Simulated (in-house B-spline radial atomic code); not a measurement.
# Pd¹⁴⁺: excited configurations

Aim: the energies of several excited configurations of Pd¹⁴⁺ above a reference configuration, each from its own self-consistent run.

Program: in-house B-spline radial atomic code version 1. Level of theory: Dirac-Hartree-Fock, average of configuration, Fermi nucleus, basis-set limit. These are calculated values, not measurements, unless marked.

## (1) Starting point

* element: palladium (Z = 46)
* charge: +14
* electrons: 32
* configuration: [Ar] 3d10 4s2 4p2
* Hamiltonian: Dirac-Coulomb
* nucleus: Fermi, rms radius 4.532 fm

Outer shells as boxes (Hund's rule):

[Ar] 3d10 4s2 4p2
```
[Ar] core
3d [↑↓][↑↓][↑↓][↑↓][↑↓]
4s [↑↓]
4p [↑ ][↑ ][  ]
```

The boxes draw the filling by Hund's rule, which heavy ions in jj coupling don't follow; these runs average over all states of the configuration.

The run's settings:

```ini
Z = 46
electrons = 32.0
configuration = [Ar] 3d10 4s2 4p2
hamiltonian = dirac
method = hf
spin_polarised = False
nucleus = fermi
rms_radius = 4.5318
mass_number = 106
atomic_mass = 105.903480287
speed_of_light = 137.035999084
```

The reference is known from an earlier run: -4975.646691 hartree in all. Up to eight levels, counted from the top:

| orbital | occupation | energy (eV) | <r> (bohr) |
| --- | --- | --- | --- |
| 3s1/2 | 2 | -1015.72 | 0.3741 |
| 3p1/2 | 2 | -905.06 | 0.3670 |
| 3p3/2 | 4 | -875.72 | 0.3770 |
| 3d3/2 | 4 | -683.69 | 0.3494 |
| 3d5/2 | 6 | -677.88 | 0.3527 |
| 4s1/2 | 2 | -378.18 | 0.8484 |
| 4p1/2 | 0.666667 | -342.99 | 0.8745 |
| 4p3/2 | 1.33333 | -336.53 | 0.8910 |

## (2) Configuration [Ar] 3d10 4s1 4p2 6d1

Changes to the settings of step 1:

```diff
@@ -2,3 +2,3 @@
 electrons = 32.0
-configuration = [Ar] 3d10 4s2 4p2
+configuration = [Ar] 3d10 4s1 4p2 6d1
 hamiltonian = dirac
```

From the run's result record (rounded, not every field):

```text
status: converged
iterations: 9
energy [hartree]: {"total": -4965.61158762, "kinetic": 5190.05112449, "nuclear": -11621.0217177, "coulomb": 1594.40254397, "exact_exchange": -129.043538421}
breit [hartree]: {"gaunt": 3.657173, "retardation": -0.3665089, "frequency_dependence": -0.02732885}
qed [hartree]: {"self_energy": 2.486074, "uehling": -0.3038779, "wichmann_kroll": 0.005405271}
recoil [hartree]: 0.01793311
total_with_corrections [hartree]: -4960.14271774
orbitals [hartree, bohr; first row names the columns]:
  - ["name", "occ", "eps", "<r>"]
  - ["1s1/2", 2.0, -913.37357, 0.031843]
  - ["2s1/2", 2.0, -147.50795, 0.13762]
  - ["2p1/2", 2.0, -137.39949, 0.11713]
  - ["2p3/2", 4.0, -131.50184, 0.12204]
  - ["3s1/2", 2.0, -38.053858, 0.37434]
  - ["3p1/2", 2.0, -34.015069, 0.3665]
  - ["3p3/2", 4.0, -32.933971, 0.37642]
  - ["3d3/2", 4.0, -25.891269, 0.34859]
  - ["3d5/2", 6.0, -25.676969, 0.35183]
  - ["4s1/2", 1.0, -14.504545, 0.83878]
  - ["4p1/2", 0.66667, -13.077142, 0.8648]
  - ["4p3/2", 1.3333, -12.832652, 0.88102]
  - ["6d3/2", 0.4, -3.8552514, 2.7382]
  - ["6d5/2", 0.6, -3.8460258, 2.7452]
sum_r [bohr^k]: {"-1": 252.6329, "1": 12.88646, "2": 13.86897}
energy_minus_base [hartree]: 10.0351033
energy_minus_base_with_corrections [hartree]: 10.0247875
```

Wall time 1.1 s (1 thread, shared host).

energy_minus_base is the energy less that of the reference run.

## (3) Run with [Ar] 3d10 4s2 4p1 7f1

Changes to the settings of step 2:

```diff
@@ -2,3 +2,3 @@
 electrons = 32.0
-configuration = [Ar] 3d10 4s1 4p2 6d1
+configuration = [Ar] 3d10 4s2 4p1 7f1
 hamiltonian = dirac
```

Main fields:

```text
status: converged
iterations: 9
energy [hartree]: {"total": -4965.64855125, "kinetic": 5190.56570004, "nuclear": -11618.0999322, "coulomb": 1591.78074232, "exact_exchange": -129.895061422}
breit [hartree]: {"gaunt": 3.65453, "retardation": -0.3655413, "frequency_dependence": -0.02714352}
qed [hartree]: {"self_energy": 2.491802, "uehling": -0.3045535, "wichmann_kroll": 0.005417138}
recoil [hartree]: 0.01796312
total_with_corrections [hartree]: -4960.17607692
orbitals [hartree, bohr; first row names the columns]:
  - ["name", "occ", "eps", "<r>"]
  - ["1s1/2", 2.0, -913.51336, 0.031842]
  - ["2s1/2", 2.0, -147.64717, 0.13759]
  - ["2p1/2", 2.0, -137.52403, 0.11712]
  - ["2p3/2", 4.0, -131.62568, 0.12204]
  - ["3s1/2", 2.0, -38.183885, 0.37365]
  - ["3p1/2", 2.0, -34.113694, 0.36654]
  - ["3p3/2", 4.0, -33.032408, 0.37648]
  - ["3d3/2", 4.0, -25.994268, 0.34856]
  - ["3d5/2", 6.0, -25.779892, 0.35181]
  - ["4s1/2", 2.0, -14.48869, 0.84019]
  - ["4p1/2", 0.33333, -13.258334, 0.86382]
  - ["4p3/2", 0.66667, -13.014835, 0.87973]
  - ["7f5/2", 0.42857, -2.4368354, 4.2049]
  - ["7f7/2", 0.57143, -2.436133, 4.2064]
sum_r [bohr^k]: {"-1": 252.5694, "1": 14.31324, "2": 25.38188}
energy_minus_base [hartree]: 9.99813967
energy_minus_base_with_corrections [hartree]: 9.99142831
```

Run time: 1.3 s. Hardware: 1 thread, shared host.

## (4) Run with [Ar] 3d10 4s2 4p1 7g1

Changes to the settings of step 3:

```diff
@@ -2,3 +2,3 @@
 electrons = 32.0
-configuration = [Ar] 3d10 4s2 4p1 7f1
+configuration = [Ar] 3d10 4s2 4p1 7g1
 hamiltonian = dirac
```

Main fields:

```text
status: converged
iterations: 9
energy [hartree]: {"total": -4965.53334849, "kinetic": 5190.45510383, "nuclear": -11617.4517457, "coulomb": 1591.33776192, "exact_exchange": -129.874468538}
breit [hartree]: {"gaunt": 3.654506, "retardation": -0.3655174, "frequency_dependence": -0.02714451}
qed [hartree]: {"self_energy": 2.491825, "uehling": -0.3045557, "wichmann_kroll": 0.005417178}
recoil [hartree]: 0.01796649
total_with_corrections [hartree]: -4960.06085084
orbitals [hartree, bohr; first row names the columns]:
  - ["name", "occ", "eps", "<r>"]
  - ["1s1/2", 2.0, -913.52795, 0.031842]
  - ["2s1/2", 2.0, -147.6634, 0.13759]
  - ["2p1/2", 2.0, -137.53996, 0.11712]
  - ["2p3/2", 4.0, -131.64168, 0.12204]
  - ["3s1/2", 2.0, -38.198757, 0.37361]
  - ["3p1/2", 2.0, -34.128429, 0.36649]
  - ["3p3/2", 4.0, -33.046865, 0.37642]
  - ["3d3/2", 4.0, -26.008829, 0.34849]
  - ["3d5/2", 6.0, -25.794394, 0.35173]
  - ["4s1/2", 2.0, -14.489709, 0.8399]
  - ["4p1/2", 0.33333, -13.259122, 0.86349]
  - ["4p3/2", 0.66667, -13.015374, 0.8794]
  - ["7g7/2", 0.44444, -2.321271, 4.1672]
  - ["7g9/2", 0.55556, -2.3210787, 4.1677]
sum_r [bohr^k]: {"-1": 252.5553, "1": 14.27287, "2": 25.01302}
energy_minus_base [hartree]: 10.1133424
energy_minus_base_with_corrections [hartree]: 10.1066544
```

Wall time 1.3 s (1 thread, shared host).

## (5) [Ne] 3s2 3p5 3d10 4s2 4p2 4f1

Changes to the settings of step 4:

```diff
@@ -2,3 +2,3 @@
 electrons = 32.0
-configuration = [Ar] 3d10 4s2 4p1 7g1
+configuration = [Ne] 3s2 3p5 3d10 4s2 4p2 4f1
 hamiltonian = dirac
```

Main fields:

```text
status: converged
iterations: 9
energy [hartree]: {"total": -4951.18687268, "kinetic": 5175.39562411, "nuclear": -11584.8118619, "coulomb": 1584.418005, "exact_exchange": -126.188639882}
breit [hartree]: {"gaunt": 3.625436, "retardation": -0.3615318, "frequency_dependence": -0.02672712}
qed [hartree]: {"self_energy": 2.492033, "uehling": -0.3046755, "wichmann_kroll": 0.005419179}
recoil [hartree]: 0.01794574
total_with_corrections [hartree]: -4945.73897313
orbitals [hartree, bohr; first row names the columns]:
  - ["name", "occ", "eps", "<r>"]
  - ["1s1/2", 2.0, -914.19043, 0.03184]
  - ["2s1/2", 2.0, -148.07005, 0.1375]
  - ["2p1/2", 2.0, -137.9702, 0.11717]
  - ["2p3/2", 4.0, -132.06346, 0.12209]
  - ["3s1/2", 2.0, -38.05932, 0.37186]
  - ["3p1/2", 1.6667, -34.176996, 0.36362]
  - ["3p3/2", 3.3333, -33.084114, 0.37336]
  - ["3d3/2", 4.0, -26.044083, 0.34495]
  - ["3d5/2", 6.0, -25.826873, 0.34809]
  - ["4s1/2", 2.0, -14.19136, 0.83634]
  - ["4p1/2", 0.66667, -12.884479, 0.86094]
  - ["4p3/2", 1.3333, -12.636766, 0.8772]
  - ["4f5/2", 0.42857, -7.9245632, 0.98328]
  - ["4f7/2", 0.57143, -7.9212868, 0.98422]
sum_r [bohr^k]: {"-1": 251.8457, "1": 11.52407, "2": 7.064683}
energy_minus_base [hartree]: 24.4598182
energy_minus_base_with_corrections [hartree]: 24.4285321
```

Run time: 1 s. Hardware: 1 thread, shared host.

## (6) Run with [Ne] 3s2 3p5 3d10 4s2 4p2 6s1

Changes to the settings of step 5:

```diff
@@ -2,3 +2,3 @@
 electrons = 32.0
-configuration = [Ne] 3s2 3p5 3d10 4s2 4p2 4f1
+configuration = [Ne] 3s2 3p5 3d10 4s2 4p2 6s1
 hamiltonian = dirac
```

Main fields:

```text
status: converged
iterations: 9
energy [hartree]: {"total": -4947.98134552, "kinetic": 5172.39477569, "nuclear": -11561.4833857, "coulomb": 1567.14809037, "exact_exchange": -126.040825831}
breit [hartree]: {"gaunt": 3.627234, "retardation": -0.3616446, "frequency_dependence": -0.02672474}
qed [hartree]: {"self_energy": 2.493409, "uehling": -0.3048271, "wichmann_kroll": 0.005421851}
recoil [hartree]: 0.01795614
total_with_corrections [hartree]: -4942.53052098
orbitals [hartree, bohr; first row names the columns]:
  - ["name", "occ", "eps", "<r>"]
  - ["1s1/2", 2.0, -914.72077, 0.03184]
  - ["2s1/2", 2.0, -148.63124, 0.13751]
  - ["2p1/2", 2.0, -138.52385, 0.11718]
  - ["2p3/2", 4.0, -132.6183, 0.1221]
  - ["3s1/2", 2.0, -38.644418, 0.37166]
  - ["3p1/2", 1.6667, -34.756147, 0.36345]
  - ["3p3/2", 3.3333, -33.662589, 0.37316]
  - ["3d3/2", 4.0, -26.617163, 0.34463]
  - ["3d5/2", 6.0, -26.399906, 0.34776]
  - ["4s1/2", 2.0, -14.658755, 0.82939]
  - ["4p1/2", 0.66667, -13.334962, 0.85283]
  - ["4p3/2", 1.3333, -13.081158, 0.86868]
  - ["6s1/2", 1.0, -4.7076565, 2.4102]
sum_r [bohr^k]: {"-1": 251.3386, "1": 12.91518, "2": 12.36146}
energy_minus_base [hartree]: 27.6653454
energy_minus_base_with_corrections [hartree]: 27.6369843
```

Run time: 1.1 s. Hardware: 1 thread, shared host.

## (7) Energies above the reference

| net move | configuration | energy above the reference (eV) | with Breit, QED, recoil (eV) | largest <r> (bohr) |
| --- | --- | --- | --- | --- |
| 4p → 7f | [Ar] 3d10 4s2 4p1 7f1 | 272.06 | 271.88 | 4.21 |
| 4s → 6d | [Ar] 3d10 4s1 4p2 6d1 | 273.07 | 272.79 | 2.75 |
| 4p → 7g | [Ar] 3d10 4s2 4p1 7g1 | 275.20 | 275.02 | 4.17 |
| 3p → 4f | [Ne] 3s2 3p5 3d10 4s2 4p2 4f1 | 665.59 | 664.73 | 0.984 |
| 3p → 6s | [Ne] 3s2 3p5 3d10 4s2 4p2 6s1 | 752.81 | 752.04 | 2.41 |

Quantum defects of the promoted electron, δ = n − ζ/√(−2ε) with ζ = 15 and ε its orbital energy in hartree:

| promotion | δ |
| --- | --- |
| 4p → 7f | 0.205 |
| 4s → 6d | 0.594 |
| 4p → 7g | 0.038 |
| 3p → 6s | 1.112 |

What this shows: The energies run from 272.06 eV (4p → 7f) to 752.81 eV (3p → 6s). Koopmans' estimate of the ionisation threshold is 336.53 eV; 2 configurations exceed it by over 2 % and could autoionise. Two partly filled shells share a symmetry and can mix in the average, which may lower the energy, for: 3p → 4f; 3p → 6s. These are averages over configurations, without correlation, not spectroscopic levels.
